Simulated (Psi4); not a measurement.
# PBE/6-31G(d) (spherical functions, sweep point 4) run of C2H7Ga (SMILES [CH3][GaH][CH3])

Aim: the vertical electron affinity of C2H7Ga at PBE/6-31G* (spherical functions, sweep point 4), from 2 runs. 

The results are computed with Psi4 1.11.

5 further runs of the same task are left out: 5 that didn't finish.

## 1. Starting point

C2H7Ga: 10 atoms, total charge 0, spin state singlet. SMILES: `[CH3][GaH][CH3]`. The coordinates come from a PBE0-D4/def2-TZVP relaxation.

Bond lengths: C1–Ga2 1.971 Å, Ga2–C3 1.971 Å, C1–H4 1.096 Å, C1–H5 1.091 Å, C1–H6 1.092 Å, Ga2–H7 1.579 Å, C3–H8 1.096 Å, C3–H9 1.091 Å, C3–H10 1.092 Å. Some angles: C1–Ga2–C3 120.1°, C1–Ga2–H7 120.0°, C3–Ga2–H7 119.9°, Ga2–C1–H4 109.0°, Ga2–C1–H5 112.5°, Ga2–C1–H6 111.5°, Ga2–C3–H8 109.0°, Ga2–C3–H9 112.5°, Ga2–C3–H10 111.5°, H4–C1–H5 107.5°.

## 2. The energy at PBE/6-31G(d) (spherical functions, sweep point 4)

calc.dat reads:

```
memory 1.6 GB

molecule {
  C     -1.063400     1.142800    -0.711800
  Ga     0.649000     0.266100    -0.281300
  C      0.681500    -1.321500     0.886900
  H     -1.533700     0.614200    -1.548200
  H     -0.935400     2.183800    -1.011500
  H     -1.759700     1.095200     0.128600
  H      1.997300     0.836500    -0.872600
  H      0.687700    -0.994000     1.932300
  H      1.569300    -1.935900     0.730500
  H     -0.209600    -1.938300     0.750100
  symmetry c1
}

set puream true
set scf_type pk
set dft_radial_points 99
set dft_spherical_points 590

e_tot = energy('pbe/6-31G*')
```

On the command line:

```
$ psi4 calc.dat calc.out -n 1
```

calc.out:

```text
[...]
  Running in c1 symmetry.
[...]
  Nuclear repulsion =  182.323157259861858
[...]
  Multiplicity = 1
[...]
  Nalpha       = 25
  Nbeta        = 25
[...]
    Number of basis functions: 74
[...]
   @RKS iter   1: -2002.22932313238698   -1.19899e+00   4.26340e-02 ADIIS/DIIS
[...]
   @RKS iter  10: -2004.56708706501786   -1.02680e-08   1.57981e-07 DIIS
[...]
    Orbital Energies [Eh]
    ---------------------
    Doubly Occupied:
       1A   -370.907834     2A    -45.338164     3A    -40.186717
       4A    -40.182168     5A    -40.181710     6A     -9.863686
       7A     -9.863679     8A     -5.267925     9A     -3.601027
      10A     -3.588370    11A     -3.586870    12A     -0.716454
      13A     -0.709732    14A     -0.709056    15A     -0.707084
      16A     -0.705182    17A     -0.609221    18A     -0.596725
      19A     -0.370180    20A     -0.347942    21A     -0.346049
      22A     -0.338608    23A     -0.337910    24A     -0.237202
      25A     -0.229330
[...]
  @RKS Final Energy: -2004.56708706501786
   => Energetics <=
    Nuclear Repulsion Energy =            182.3231572598618584
    One-Electron Energy =               -3152.9373375222862705
    Two-Electron Energy =                1054.0862668084848792
    DFT Exchange-Correlation Energy =     -88.0391736110784962
    Empirical Dispersion Energy =           0.0000000000000000
    VV10 Nonlocal Energy =                  0.0000000000000000
    Total Energy =                      -2004.5670870650178585
[...]
 Multipole Moments:
 ------------------------------------------------------------------------------------
     Multipole            Electronic (a.u.)      Nuclear  (a.u.)        Total (a.u.)
 ------------------------------------------------------------------------------------
 L = 1.  Multiply by 2.5417464519 to convert [e a0] to [Debye]
 Dipole X            :          4.1667083           -4.4268834           -0.2601751
 Dipole Y            :          1.7640259           -1.8741051           -0.1100792
 Dipole Z            :         -1.8320003            1.9463098            0.1143095
 Magnitude           :                                                    0.3047543
[...]
```

Wall time 21 s (1 thread of Intel Xeon Platinum 8259CL at 2.50GHz (Skylake/Cascade Lake), shared host); peak memory 1.2 GiB.

## 3. The doublet anion

job.inp reads:

```
memory 1.6 GB

molecule system {
  -1 2
  C     -1.063400     1.142800    -0.711800
  Ga     0.649000     0.266100    -0.281300
  C      0.681500    -1.321500     0.886900
  H     -1.533700     0.614200    -1.548200
  H     -0.935400     2.183800    -1.011500
  H     -1.759700     1.095200     0.128600
  H      1.997300     0.836500    -0.872600
  H      0.687700    -0.994000     1.932300
  H      1.569300    -1.935900     0.730500
  H     -0.209600    -1.938300     0.750100
  symmetry c1
}

set reference uks
set puream true
set scf_type pk
set dft_radial_points 99
set dft_spherical_points 590
set maxiter 100

energy("pbe/6-31G*")
print_variables()
```

On the command line:

```
$ psi4 job.inp job.out -n 1
```

job.out:

```text
[...]
  Running in c1 symmetry.
[...]
  Nuclear repulsion =  182.323157259861858
[...]
  Multiplicity = 2
[...]
  Nalpha       = 26
  Nbeta        = 25
[...]
    Number of basis functions: 74
[...]
   @UKS iter   1: -2001.86755077953603   -8.37216e-01   4.34429e-02 ADIIS/DIIS
[...]
   @UKS iter  10: -2004.53975626674946   -9.83664e-09   5.22251e-07 DIIS
[...]
   @S^2 Observed:                7.522747479E-01
[...]
    Orbital Energies [Eh]
    ---------------------
    Alpha Occupied:
       1A   -370.674648     2A    -45.105068     3A    -39.952308
       4A    -39.949842     5A    -39.949354     6A     -9.679773
       7A     -9.679749     8A     -5.034952     9A     -3.362946
      10A     -3.357967    11A     -3.356453    12A     -0.482697
      13A     -0.481176    14A     -0.477089    15A     -0.475302
      16A     -0.474730    17A     -0.421790    18A     -0.411640
      19A     -0.169044    20A     -0.164720    21A     -0.162741
      22A     -0.159932    23A     -0.154662    24A     -0.036459
      25A     -0.033838    26A      0.115779
    Alpha Virtual:
[...]
  @UKS Final Energy: -2004.53975626674946
   => Energetics <=
    Nuclear Repulsion Energy =            182.3231572598618584
    One-Electron Energy =               -3163.5357845609983087
    Two-Electron Energy =                1064.9085722642353176
    DFT Exchange-Correlation Energy =     -88.2357012298484733
    Empirical Dispersion Energy =           0.0000000000000000
    VV10 Nonlocal Energy =                  0.0000000000000000
    Total Energy =                      -2004.5397562667494640
[...]
 Multipole Moments:
 ------------------------------------------------------------------------------------
     Multipole            Electronic (a.u.)      Nuclear  (a.u.)        Total (a.u.)
 ------------------------------------------------------------------------------------
 L = 1.  Multiply by 2.5417464519 to convert [e a0] to [Debye]
 Dipole X            :          3.7504650           -4.4268834           -0.6764185
 Dipole Y            :          1.5879604           -1.8741051           -0.2861447
 Dipole Z            :         -1.6481879            1.9463098            0.2981219
 Magnitude           :                                                    0.7926521
[...]
```

It took 29 s on 1 thread of Intel Xeon Platinum 8259CL at 2.50GHz (Skylake/Cascade Lake), shared host; peak memory 1.2 GiB.

## 4. Summary of results

Level: PBE/6-31G* (spherical functions, sweep point 4).

| quantity | value |
| --- | --- |
| singlet C2H7Ga: total energy | -2004.56709 Eh |
| singlet C2H7Ga: dipole moment | 0.77 D |
| singlet C2H7Ga: HOMO energy | -6.24 eV |
| singlet C2H7Ga: LUMO energy | -1.64 eV |
| singlet C2H7Ga: HOMO–LUMO gap | 4.60 eV |
| doublet anion: total energy | -2004.53976 Eh |
| doublet anion: HOMO energy (highest over α and β) | 3.15 eV |
| doublet anion: LUMO energy (lowest over α and β) | 4.26 eV |
| doublet anion: ⟨S²⟩ | 0.752 |
| vertical electron affinity (to the doublet anion) | -0.744 eV |

**Reading.** The anion lies 0.74 eV (71.8 kJ/mol) above the neutral: the electron isn't bound at this level, and such a value depends on the basis. Without diffuse functions anions come out too high. The HOMO (doublet anion) lies at positive energy, 3.15 eV, as semi-local functionals often give for anions; only total energies tell whether the electron is bound.
